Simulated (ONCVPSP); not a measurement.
# Pseudopotential generation for rubidium: ONCV, PBE

Task: generate the file, and judge it by its errors in other configurations, its logarithmic derivatives, its ghosts and its cutoff.

The numbers are computed with ONCVPSP 4.0.1 (PBE, scalar-relativistic, spin-unpolarised reference atom).

## 1. The atom and the settings

Typed settings, in words:

```
element                 : rubidium (Rb, Z = 37)
type                    : optimised norm-conserving Vanderbilt (ONCV)
frozen core             : [Ar] 3d10
valence charge          : 9
reference configuration : 4s2 4p6 5s1
partial waves           : 4s+5s: rc 2.10 bohr, ncon 4, nbas 7, qcut 6.1 1/bohr, 2 projectors; 4p: rc 1.70 bohr, ncon 3, nbas 7, qcut 4.3 1/bohr, 1 projector; d scattering state at 0.11 Ha: rc 1.80 bohr, ncon 3, nbas 6, qcut 5.2 1/bohr, 3 projectors, debl 1.1 Ha
local potential         : polynomial inside 1.55 bohr (lpopt 5, dvloc0 0 Ha)
core correction         : not asked for
```

## 2. Generation

Rb.dat

```
# ATOM AND REFERENCE CONFIGURATION
# atsym  z   nc   nv     iexc    psfile
  Rb 37.00    6    3        4      upf
#
#   n    l    f
    1    0    2.00
    2    0    2.00
    2    1    6.00
    3    0    2.00
    3    1    6.00
    3    2   10.00
    4    0    2.00
    4    1    6.00
    5    0    1.00
#
# PSEUDOPOTENTIAL AND OPTIMIZATION
# lmax
    2
#
#   l,   rc,      ep,       ncon, nbas, qcut
    0    2.10    0.00    4    7    6.10
    1    1.70    0.00    3    7    4.30
    2    1.80    0.11    3    6    5.20
#
# LOCAL POTENTIAL
# lloc, lpopt,  rc(5),   dvloc0
    4    5    1.55    0.00
#
# VANDERBILT-KLEINMAN-BYLANDER PROJECTORs
# l, nproj, debl
    0    2    3.30
    1    1    3.10
    2    3    1.10
#
# MODEL CORE CHARGE
# icmod, fcfact, rcfact
    0    0.00    0.00
#
# LOG DERIVATIVE ANALYSIS
# epsh1, epsh2, depsh
   -3.00    5.00    0.02
#
# OUTPUT GRID
# rlmax, drl
    6.00    0.01
#
# TEST CONFIGURATIONS
# ncnf
    4
# nvcnf
#   n    l    f
    3
    4    0    2.00
    4    1    6.00
    5    0    0.00
#
    3
    4    0    2.00
    4    1    6.00
    5    0    0.50
#
    4
    4    0    2.00
    4    1    6.00
    5    0    0.00
    5    1    1.00
#
    3
    4    0    2.00
    4    1    5.00
    5    0    1.00
#
```

Command:

```
$ oncvpsp.x < Rb.dat > Rb.out
```

The output, Rb.out (without the consistency checks and plot data):

```text
ONCVPSP  (Optimized Norm-Conservinng Vanderbilt PSeudopotential)
scalar-relativistic version 4.0.1

#   n    l    f        energy (Ha)
    1    0    2.00    -5.5248264E+02
    2    0    2.00    -7.3801351E+01
    2    1    6.00    -6.5422763E+01
    3    0    2.00    -1.0951336E+01
    3    1    6.00    -8.2640281E+00
    3    2   10.00    -3.8205859E+00
    4    0    2.00    -1.1720689E+00
    4    1    6.00    -5.8667428E-01
    5    0    1.00    -8.2006474E-02

Reference configufation results
  iterations    26
  all-electron total energy (Ha)   -2.98119643D+03

Begin loop to  construct optimized pseudo wave functions
and semi-local pseudopoentials for all angular momenta

Calculating optimized projector #   1

 for l=   0

    Fraction of norm inside rc  0.889799
    Optimizing pswf for qcut=   6.10 a_B^-1,  ecut=  18.58 Ha
    Residual kinetic energy error=  5.60D-07 Ha

    Energy error per electron        Cutoff
         Ha          eV             Ha
         0.01000     0.27211        8.63
         0.00100     0.02721       11.88
         0.00010     0.00272       14.36
         0.00001     0.00027       16.25

Calculating optimized projector #   2

 for l=   0

    Fraction of norm inside rc  0.028670
    Optimizing pswf for qcut=   6.10 a_B^-1,  ecut=  18.58 Ha
    Residual kinetic energy error=  2.66D-07 Ha

    Energy error per electron        Cutoff
         Ha          eV             Ha
         0.01000     0.27211        2.16
         0.00100     0.02721        9.25
         0.00010     0.00272       12.69
         0.00001     0.00027       15.33

Calculating optimized projector #   1

 for l=   1

    Fraction of norm inside rc  0.544631
    Optimizing pswf for qcut=   4.31 a_B^-1,  ecut=   9.29 Ha
    Residual kinetic energy error=  6.48D-04 Ha

    Energy error per electron        Cutoff
         Ha          eV             Ha
         0.01000     0.27211        4.69
         0.00100     0.02721        7.03
         0.00010     0.00272       51.42
         0.00001     0.00027       87.25

   Wellstate for l =  2  n =  4
     eigenvalue =   0.1100
     asymptotic potential =   0.6100
     half-point radius =  5.5164

   Wellstate for l =  2  n =  5
     eigenvalue =   1.2100
     asymptotic potential =   1.7100
     half-point radius =  3.6983

   Wellstate for l =  2  n =  6
     eigenvalue =   2.3100
     asymptotic potential =   2.8100
     half-point radius =  3.9967

Calculating optimized projector #   1

 for l=   2

    Fraction of norm inside rc  0.180993
    Optimizing pswf for qcut=   5.20 a_B^-1,  ecut=  13.50 Ha
    Residual kinetic energy error=  4.24D-05 Ha

    Energy error per electron        Cutoff
         Ha          eV             Ha
         0.01000     0.27211        6.05
         0.00100     0.02721        9.30
         0.00010     0.00272       12.34
         0.00001     0.00027       25.72

Calculating optimized projector #   2

 for l=   2

    Fraction of norm inside rc  0.231986
    Optimizing pswf for qcut=   5.20 a_B^-1,  ecut=  13.50 Ha
    Residual kinetic energy error=  4.56D-04 Ha

    Energy error per electron        Cutoff
         Ha          eV             Ha
         0.01000     0.27211        8.56
         0.00100     0.02721       12.27
         0.00010     0.00272       17.20
         0.00001     0.00027       52.02

Calculating optimized projector #   3

 for l=   2

    Fraction of norm inside rc  0.127837
    Optimizing pswf for qcut=   5.20 a_B^-1,  ecut=  13.50 Ha
    Residual kinetic energy error=  2.18D-03 Ha

    Energy error per electron        Cutoff
         Ha          eV             Ha
         0.01000     0.27211        9.94
         0.00100     0.02721       15.99
         0.00010     0.00272       26.12
         0.00001     0.00027       62.05

Construct Vanderbilt / Kleinmman-Bylander projectors

B matrix Hermiticity error, ll=   0
   1   2    4.3705E-05

  Orthonormal projector coefficients  6.5721E+00  8.8551E-01

B matrix Hermiticity error, ll=   2
   1   2    5.5061E-05
   1   3   -9.6971E-05
   2   3    7.0042E-05

  Orthonormal projector coefficients -1.1406E+02  1.0224E+00  2.6568E-01

Pseudoatom total energy  -24.192035

Diagnostic tests using Vanderbilt-Kleinman-Bylander pseudopotentials
  1 or more projectors used as specified by nproj input data

   l    rcore       rmatch      e in        delta e   norm test  slope test

   0   2.1092679   2.1733098  -1.1720689  -0.0000003   1.0000779   1.0000783
   0   2.1092679   2.1733098  -0.0820065   0.0000007   1.0000225   1.0000194

   1   1.7006088   1.7522430  -0.5866743   0.0000636   1.0000081   1.0002401

   2   1.8054449   1.8602621   0.1100000  -0.0000312   1.0000201   1.0000201
   2   1.8054449   1.8602621   1.2100000   0.0000355   1.0001613   1.0001613
   2   1.8054449   1.8602621   2.3100000  -0.0000018   1.0002134   1.0002134

 Testing for bound ghosts
   n   l    E NL Schr. Eq   E Basis Diag.   E Cutoff

   1   0       -1.172069       -1.172066     42.59
   2   0       -0.082006       -0.000994     42.59

   2   1       -0.586611       -0.584996     53.18

       2                      -74.094692     78.58  WARNING - GHOST(-)

 Testing for highly-localized positive-energy ghosts
       l    <radius>/rc     E Basis Diag.   E Cutoff

       2        0.509608       32.696214     78.58  WARNING - GHOST(+)

Test configuration 0

   n   l     f        eae           eps        diff
   1   0  2.0000 -552.48263653
   2   0  2.0000  -73.80135132
   2   1  6.0000  -65.42276314
   3   0  2.0000  -10.95133622
   3   1  6.0000   -8.26402806
   3   2 10.0000   -3.82058588
   4   0  2.0000   -1.17206890   -1.17206918   -2.79D-07
   4   1  6.0000   -0.58667428   -0.58661073    6.36D-05
   5   0  1.0000   -0.08200647   -0.08200577    7.00D-07

    Total energies and differences
      AE_ref= -2.98119643D+03  AE_tst= -2.98119643D+03  dif=  0.00D+00
      PS_ref= -2.41920348D+01  PS_tst= -2.41920348D+01  dif= -3.55D-14
      PSP excitation error=  3.55D-14

Test configuration 1

   n   l     f        eae           eps        diff
   1   0  2.0000 -552.69541296
   2   0  2.0000  -74.01395381
   2   1  6.0000  -65.63535569
   3   0  2.0000  -11.16379316
   3   1  6.0000   -8.47646182
   3   2 10.0000   -4.03298005
   4   0  2.0000   -1.38291274   -1.38289542    1.73D-05
   4   1  6.0000   -0.79564317   -0.79554068    1.02D-04

    Total energies and differences
      AE_ref= -2.98119643D+03  AE_tst= -2.98104379D+03  dif=  1.53D-01
      PS_ref= -2.41920348D+01  PS_tst= -2.40393899D+01  dif=  1.53D-01
      PSP excitation error= -5.59D-06

Test configuration 2

   n   l     f        eae           eps        diff
   1   0  2.0000 -552.58119750
   2   0  2.0000  -73.89984079
   2   1  6.0000  -65.52125044
   3   0  2.0000  -11.04976564
   3   1  6.0000   -8.36244902
   3   2 10.0000   -3.91899164
   4   0  2.0000   -1.26989415   -1.26989053    3.62D-06
   4   1  6.0000   -0.68387366   -0.68379740    7.63D-05
   5   0  0.5000   -0.15144507   -0.15144430    7.73D-07

    Total energies and differences
      AE_ref= -2.98119643D+03  AE_tst= -2.98113843D+03  dif=  5.80D-02
      PS_ref= -2.41920348D+01  PS_tst= -2.41340305D+01  dif=  5.80D-02
      PSP excitation error= -2.21D-06

Test configuration 3

   n   l     f        eae           eps        diff
   1   0  2.0000 -552.53605803
   2   0  2.0000  -73.85480499
   2   1  6.0000  -65.47618022
   3   0  2.0000  -11.00483281
   3   1  6.0000   -8.31750768
   3   2 10.0000   -3.87404476
   4   0  2.0000   -1.22503475   -1.22454674    4.88D-04
   4   1  6.0000   -0.63853642   -0.63800458    5.32D-04
   5   1  1.0000   -0.04943380   -0.04945838   -2.46D-05

    Total energies and differences
      AE_ref= -2.98119643D+03  AE_tst= -2.98114058D+03  dif=  5.59D-02
      PS_ref= -2.41920348D+01  PS_tst= -2.41363375D+01  dif=  5.57D-02
      PSP excitation error=  1.60D-04

Test configuration 4

   n   l     f        eae           eps        diff
   1   0  2.0000 -552.95709456
   2   0  2.0000  -74.26964827
   2   1  6.0000  -65.89190292
   3   0  2.0000  -11.41407606
   3   1  6.0000   -8.72663289
   3   2 10.0000   -4.28259674
   4   0  2.0000   -1.58551016   -1.58558909   -7.89D-05
   4   1  5.0000   -0.97796556   -0.97777324    1.92D-04
   5   0  1.0000   -0.29663479   -0.29657415    6.06D-05

    Total energies and differences
      AE_ref= -2.98119643D+03  AE_tst= -2.98041955D+03  dif=  7.77D-01
      PS_ref= -2.41920348D+01  PS_tst= -2.34151064D+01  dif=  7.77D-01
      PSP excitation error= -4.52D-05
```

Run time: 2.6 s. Hardware: 1 thread of Intel Xeon 6975P-C, shared host.

Partial waves on a coarse radial grid (AE all-electron, PS pseudo):

| r (bohr) | 4p AE | 4p PS | 4s AE | 4s PS |
| --- | --- | --- | --- | --- |
| 0.105 | 0.2423 | 0.0117 | 0.2883 | 0.0578 |
| 0.210 | -0.0847 | 0.0455 | -0.0032 | 0.1212 |
| 0.315 | -0.3614 | 0.0988 | -0.4079 | 0.1942 |
| 0.420 | -0.3872 | 0.1682 | -0.4626 | 0.2790 |
| 0.525 | -0.2409 | 0.2500 | -0.2614 | 0.3747 |
| 0.630 | -0.0233 | 0.3405 | 0.0367 | 0.4778 |
| 0.735 | 0.2015 | 0.4346 | 0.3309 | 0.5823 |
| 0.840 | 0.4007 | 0.5266 | 0.5739 | 0.6813 |
| 0.945 | 0.5616 | 0.6109 | 0.7516 | 0.7677 |
| 1.050 | 0.6823 | 0.6833 | 0.8665 | 0.8354 |
| 1.155 | 0.7656 | 0.7422 | 0.9277 | 0.8802 |
| 1.260 | 0.8162 | 0.7872 | 0.9460 | 0.9004 |
| 1.365 | 0.8399 | 0.8176 | 0.9319 | 0.8967 |
| 1.470 | 0.8420 | 0.8311 | 0.8949 | 0.8718 |
| 1.575 | 0.8278 | 0.8253 | 0.8428 | 0.8300 |
| 1.680 | 0.8015 | 0.8015 | 0.7817 | 0.7758 |
| 1.785 | 0.7667 | 0.7667 | 0.7164 | 0.7143 |
| 1.890 | 0.7264 | 0.7264 | 0.6501 | 0.6496 |
| 1.995 | 0.6828 | 0.6828 | 0.5852 | 0.5851 |
| 2.100 | 0.6377 | 0.6377 | 0.5233 | 0.5233 |
| 2.205 | 0.5924 | 0.5924 | 0.4654 | 0.4654 |
| 2.310 | 0.5479 | 0.5479 | 0.4119 | 0.4119 |
| 2.415 | 0.5048 | 0.5048 | 0.3632 | 0.3632 |
| 2.520 | 0.4636 | 0.4637 | 0.3192 | 0.3192 |
| 2.625 | 0.4247 | 0.4247 | 0.2797 | 0.2797 |
| 2.730 | 0.3881 | 0.3882 | 0.2445 | 0.2445 |

## 3. Transferability, from the output's test configurations

Excitation and ionisation energies from 4s2 4p6 5s1, with the error of the potential.

```csv
valence configuration,charge,ΔE all-electron (eV),error AE − PS (meV)
4s2 4p6 5s0,+1,4.154,-0.2
4s2 4p6 5s0.5,+0.5,1.578,-0.1
4s2 4p6 5s0 5p1,0,1.520,+4.4
4s2 4p5 5s1,+1,21.140,-1.2
```

## 4. Scattering by logarithmic derivatives

Taken from the files of the generation run. The phase is arctan(r·R′/R) of the radial function R, unwrapped, with energies in Ha. A pole is an energy at which the radial function vanishes at the test radius. The pseudo phase is shifted by a multiple of π to meet the all-electron one at the reference energy. Levels narrower than the energy grid can be missing from the poles. The last column is the largest difference on the grid between −0.5 and +0.5 Ha.

| channel | radius (bohr) | reference (Ha) | poles AE | poles PS | window around the reference with phases within 0.05 rad (Ha) | largest difference near zero (rad) |
| --- | --- | --- | --- | --- | --- | --- |
| s | 2.13 | -0.08 | -0.76, 4.68 | -0.76, 4.44 | the whole range | 0.000 |
| p | 1.72 | -0.59 | 1.17 | 1.03 | below 1.7 | 0.007 |
| d | 1.83 | 0.11 | 2.36 | 2.36 | below 4.9 | 0.000 |

Phases (rad) along the scan:

| E (Ha) | p AE | p PS | s AE | s PS |
| --- | --- | --- | --- | --- |
| -2.98 | 1.132 | 1.126 | 1.252 | 1.252 |
| -2.54 | 1.036 | 1.028 | 1.176 | 1.176 |
| -2.10 | 0.866 | 0.854 | 1.002 | 1.002 |
| -1.66 | 0.517 | 0.502 | 0.268 | 0.268 |
| -1.22 | -0.178 | -0.189 | -1.218 | -1.218 |
| -0.78 | -0.860 | -0.860 | -1.561 | -1.561 |
| -0.34 | -1.200 | -1.200 | -1.706 | -1.706 |
| 0.10 | -1.371 | -1.375 | -1.831 | -1.831 |
| 0.54 | -1.473 | -1.483 | -2.007 | -2.008 |
| 0.98 | -1.545 | -1.563 | -2.398 | -2.399 |
| 1.42 | -1.602 | -1.635 | -3.380 | -3.386 |
| 1.86 | -1.655 | -1.715 | -4.124 | -4.129 |
| 2.30 | -1.708 | -1.830 | -4.389 | -4.394 |
| 2.74 | -1.771 | -2.073 | -4.512 | -4.516 |
| 3.18 | -1.854 | -2.925 | -4.583 | -4.589 |
| 3.62 | -1.984 | -4.083 | -4.632 | -4.640 |
| 4.06 | -2.228 | -4.411 | -4.670 | -4.680 |
| 4.50 | -2.780 | -4.538 | -4.701 | -4.718 |
| 4.94 | -3.623 | -4.609 | -4.729 | -4.761 |

## 5. Convergence and ghost test

From the same output: the cutoffs (Ha) at which the residual kinetic energy of the hardest occupied pseudo-wave falls to 1 and 0.1 mHa per electron are 12 Ha and 51 Ha.

The program's own ghost test: GHOST(-) flagged for d at -2016.2 eV; GHOST(+) flagged for d at 889.7 eV.

Cutoff (Ha) at which the first wave of each channel reaches a given error (Ha per electron):

| error | s | p | d |
| --- | --- | --- | --- |
| 1.0e-02 | 8.6 | 4.7 | 6.1 |
| 3.2e-03 | 10.4 | 5.5 | 7.7 |
| 1.0e-03 | 11.9 | 7.0 | 9.3 |
| 3.2e-04 | 13.2 | 20.5 | 10.9 |
| 1.0e-04 | 14.4 | 51.4 | 12.3 |
| 3.2e-05 | 15.4 | 60.9 | 14.3 |
| 1.0e-05 | 16.3 | 87.2 | 25.7 |

## 6. What came out

| quantity | value |
| --- | --- |
| cutoffs for 1 and 0.1 mHa per electron, occupied waves | 12 Ha and 51 Ha |
| bound ghosts | d at -2016.22 eV |
| GHOST(+) flags | d at 890 eV |
| largest test error (AE − PS) | +4.4 meV, for 4s2 4p6 5s0 5p1 |
| largest phase difference near zero energy, channels read | 0.007 rad |

In words: A bound ghost (d) makes it unfit for use: electrons can fall into a state that the atom doesn't have. The worst unpolarised test, 4s2 4p6 5s0 5p1, is off by 4.4 meV on 1.5 eV; by total energies transferability rates as very good. Atomic tests can pass in spite of a ghost, since they solve only for the levels asked. The potential is soft on the atom at that tolerance: the looser tolerance needs 12 Ha. The tighter tolerance needs 51 Ha, and converged work needs a cutoff nearer that. At the looser tolerance the 4s wave is the slowest; 5s needs 9 Ha. Near zero energy the phases of the channels with partial waves agree within 0.007 rad. The program also flags highly localised states, GHOST(+) (d).
